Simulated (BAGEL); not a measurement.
# CH2Se (methaneselone), step by step

Wanted: the energy (HF/6-31G), then a single-point energy (CASSCF(2,2)/6-31G) of CH2Se (methaneselone). 

The results are computed with BAGEL 1.2.2.

9 further runs of the same task are left out: 2 that didn't finish, 7 set aside as unsound or not needed.

## (1) The structure to begin with

The species is CH2Se (4 atoms), meant as a singlet with charge 0. As SMILES, `C=[Se]`. The C1–H3 distance was set to 1.740 Å, away from the relaxed value. At this shape a bond of the SMILES string is far longer than usual.

Bond lengths: C1–Se2 1.741 Å, C1–H4 1.087 Å. Angles: Se2–C1–H4 121.8°. A long bond or contact: C1–H3 1.740 Å.

## (2) A single-point energy at HF/6-31G (density fitting with svp-jkfit) (run 1)

The input, hf.json:

```json
{ "bagel": [

{
  "title": "molecule",
  "basis": "6-31g.json",
  "df_basis": "svp-jkfit",
  "angstrom": "true",
  "geometry": [
    { "atom": "C", "xyz": [    0.144828,    0.564380,   -0.076946 ] },
    { "atom": "Se", "xyz": [    1.658378,    0.885190,    0.720414 ] },
    { "atom": "H", "xyz": [   -0.586530,   -1.013730,   -0.053570 ] },
    { "atom": "H", "xyz": [   -0.393872,    1.339590,   -0.616176 ] }
  ]
},
{ "title": "hf" },
{ "title": "print", "file": "orbitals.molden", "orbitals": "true" }

]}
```

The basis set 6-31G is read from a file made from the Basis Set Exchange's data (not shown).

Launch:

```sh
$ BAGEL_NUM_THREADS=1 BAGEL hf.json > hf.out
```

Output:

```text
* using 1 threads per process

  ===============================================================
  ===============================================================

  *** Geometry ***

  { "atom" : "C", "xyz" : [      0.273685,      1.066524,     -0.145407 ] },
  { "atom" : "Se", "xyz" : [      3.133880,      1.672767,      1.361385 ] },
  { "atom" : "H", "xyz" : [     -1.108381,     -1.915672,     -0.101233 ] },
  { "atom" : "H", "xyz" : [     -0.744310,      2.531458,     -1.164404 ] },

  Number of auxiliary basis functions:      377

  Since a DF basis is specified, we compute 2- and 3-index integrals:
    o Being stored without compression. Storage requirement is 0.005 GB

  Number of basis functions:       40
  Number of electrons      :       42

    * METHOD: MOLECULE                             0.12

  *** RHF ***

  === Nuclear Repulsion ===
    80.1259642113

      * DIIS with orbital gradients will be used.

  === RHF iteration (6-31g.json) ===
      0      -2438.28486446          0.01421725           0.02
      1      -2438.31746103          0.01128916           0.02
      2      -2438.33770124          0.00186397           0.02
      3      -2438.33872415          0.00072987           0.02
      4      -2438.33884992          0.00019481           0.02
      5      -2438.33886973          0.00007818           0.02
      6      -2438.33887367          0.00003044           0.02
      7      -2438.33887431          0.00001295           0.02
      8      -2438.33887443          0.00000429           0.02
      9      -2438.33887444          0.00000167           0.02
     10      -2438.33887445          0.00000041           0.02
     11      -2438.33887445          0.00000015           0.02
     12      -2438.33887445          0.00000005           0.02
     13      -2438.33887445          0.00000003           0.02
     14      -2438.33887445          0.00000001           0.02
    * SCF iteration converged.

    * Permanent dipole moment:
           (    0.562097,    -0.064895,     0.348985) a.u.

    * METHOD: HF                                   0.37

    * METHOD: PRINT                                0.00

  ===============================================================
```

Wall time 0.62 s (1 thread of Arm Neoverse V1, shared host).

## (3) A single-point energy at CASSCF(2,2)/6-31G (density fitting with svp-jkfit, 2 states averaged) (run 2)

The input, input.json:

```json
{ "bagel": [

{
  "title": "molecule",
  "basis": "6-31g.json",
  "df_basis": "svp-jkfit",
  "angstrom": true,
  "geometry": [
    { "atom": "C", "xyz": [       0.144828,       0.564380,      -0.076946 ] },
    { "atom": "Se", "xyz": [       1.658378,       0.885190,       0.720414 ] },
    { "atom": "H", "xyz": [      -0.586530,      -1.013730,      -0.053570 ] },
    { "atom": "H", "xyz": [      -0.393872,       1.339590,      -0.616176 ] }
  ]
},

{ "title": "hf" },

{ "title": "casscf", "nstate": 2, "nact": 2, "nclosed": 20, "active": [19, 23], "maxiter": 200, "natocc": true },

{ "title": "print", "file": "orbitals.molden", "orbitals": true }

]}
```

The basis set 6-31G is read from a file made from the Basis Set Exchange's data (not shown).

Launch:

```sh
$ BAGEL_NUM_THREADS=1 BAGEL input.json > input.out
```

Output:

```text
* using 1 threads per process

  ===============================================================
  ===============================================================

  *** Geometry ***

  { "atom" : "C", "xyz" : [      0.273685,      1.066524,     -0.145407 ] },
  { "atom" : "Se", "xyz" : [      3.133880,      1.672767,      1.361385 ] },
  { "atom" : "H", "xyz" : [     -1.108381,     -1.915672,     -0.101233 ] },
  { "atom" : "H", "xyz" : [     -0.744310,      2.531458,     -1.164404 ] },

  Number of auxiliary basis functions:      377

  Since a DF basis is specified, we compute 2- and 3-index integrals:
    o Being stored without compression. Storage requirement is 0.005 GB

  Number of basis functions:       40
  Number of electrons      :       42

    * METHOD: MOLECULE                             0.12

  *** RHF ***

  === Nuclear Repulsion ===
    80.1259642113

      * DIIS with orbital gradients will be used.

  === RHF iteration (6-31g.json) ===
      0      -2438.28486446          0.01421725           0.02
      1      -2438.31746103          0.01128916           0.02
      2      -2438.33770124          0.00186397           0.02
      3      -2438.33872415          0.00072987           0.02
      4      -2438.33884992          0.00019481           0.02
      5      -2438.33886973          0.00007818           0.02
      6      -2438.33887367          0.00003044           0.02
      7      -2438.33887431          0.00001295           0.02
      8      -2438.33887443          0.00000429           0.02
      9      -2438.33887444          0.00000167           0.02
     10      -2438.33887445          0.00000041           0.02
     11      -2438.33887445          0.00000015           0.02
     12      -2438.33887445          0.00000005           0.02
     13      -2438.33887445          0.00000003           0.02
     14      -2438.33887445          0.00000001           0.02
    * SCF iteration converged.

    * Permanent dipole moment:
           (    0.562097,    -0.064895,     0.348985) a.u.

    * METHOD: HF                                   0.39

  ---------------------------
      CASSCF calculation
  ---------------------------

    ==== Active orbitals : =====
         Orbital 19
         Orbital 23
    ============================

    * nstate   :      2
    * nclosed  :     20
    * nact     :      2
    * nvirt    :     18
  === CASSCF iteration (6-31g.json) ===

    * Using the second-order algorithm

      0  0     -2438.34447343     7.50e-03      0.01
      0  1     -2437.98855588     0.00e+00      0.01

      1  0     -2438.33896434     2.14e-03      0.10
      1  1     -2438.01371765     0.00e+00      0.10

      2  0     -2438.32380413     3.77e-03      0.08
      2  1     -2438.08216450     0.00e+00      0.08

      3  0     -2438.31478493     9.07e-03      0.08
      3  1     -2438.16944004     0.00e+00      0.08

      4  0     -2438.32634927     4.70e-04      0.08
      4  1     -2438.17387815     0.00e+00      0.08

      5  0     -2438.32567526     4.64e-05      0.08
      5  1     -2438.17470261     0.00e+00      0.08

      6  0     -2438.32565458     8.03e-06      0.08
      6  1     -2438.17472466     0.00e+00      0.08

      7  0     -2438.32564905     1.41e-06      0.08
      7  1     -2438.17473023     0.00e+00      0.08

      8  0     -2438.32564809     2.48e-07      0.08
      8  1     -2438.17473119     0.00e+00      0.08

      9  0     -2438.32564792     4.36e-08      0.08
      9  1     -2438.17473136     0.00e+00      0.08

     10  0     -2438.32564789     7.67e-09      0.07
     10  1     -2438.17473139     0.00e+00      0.07

    * Second-order optimization converged. *

     guess   0:   closed 1.                   open ..
     guess   1:   closed ..                   open 11

  === FCI iteration ===

      0  0     -2438.32549310     4.87e-03      0.00
      0  1     -2438.17471569     1.35e-03      0.00

      1  0 *   -2438.32564789     6.94e-17      0.00
      1  1 *   -2438.17473139     8.39e-17      0.00

     * ci vector, state   0, <S^2> = 0.0000
       2.     0.9387572172
       ba     0.2433949096
       ab     0.2433949096

     * ci vector, state   1, <S^2> = 0.0000
       ab     0.6638967676
       ba     0.6638967676
       2.    -0.3441630374

    * METHOD: CASSCF                               0.88

    * METHOD: PRINT                                0.00

  ===============================================================
```

Run time: 1.5 s. Hardware: 1 thread of Arm Neoverse V1, shared host.

## (4) Summary of results

| quantity | value |
| --- | --- |
| run 1, HF/6-31G: total energy | -2438.33887 Eh |
| run 1, HF/6-31G: dipole moment | 1.69 D |
| run 1, HF/6-31G: HOMO energy | -8.86 eV |
| run 1, HF/6-31G: LUMO energy | 0.84 eV |
| run 1, HF/6-31G: HOMO–LUMO gap | 9.71 eV |
| run 2, CASSCF(2,2)/6-31G: energy of the lowest of 2 roots | -2438.32565 Eh |
| run 2, CASSCF(2,2)/6-31G: lowest excitation energy within this active space | 4.11 eV |

In words: One bond (run 1, HF/6-31G) is far stretched, which a spin-restricted single reference describes badly; a broken-symmetry solution may lie lower. The orbitals (run 2, CASSCF(2,2)/6-31G) are averaged over several states, so each root lies above its own optimum (it can stand above Hartree-Fock), and forces and dipoles share that bias.
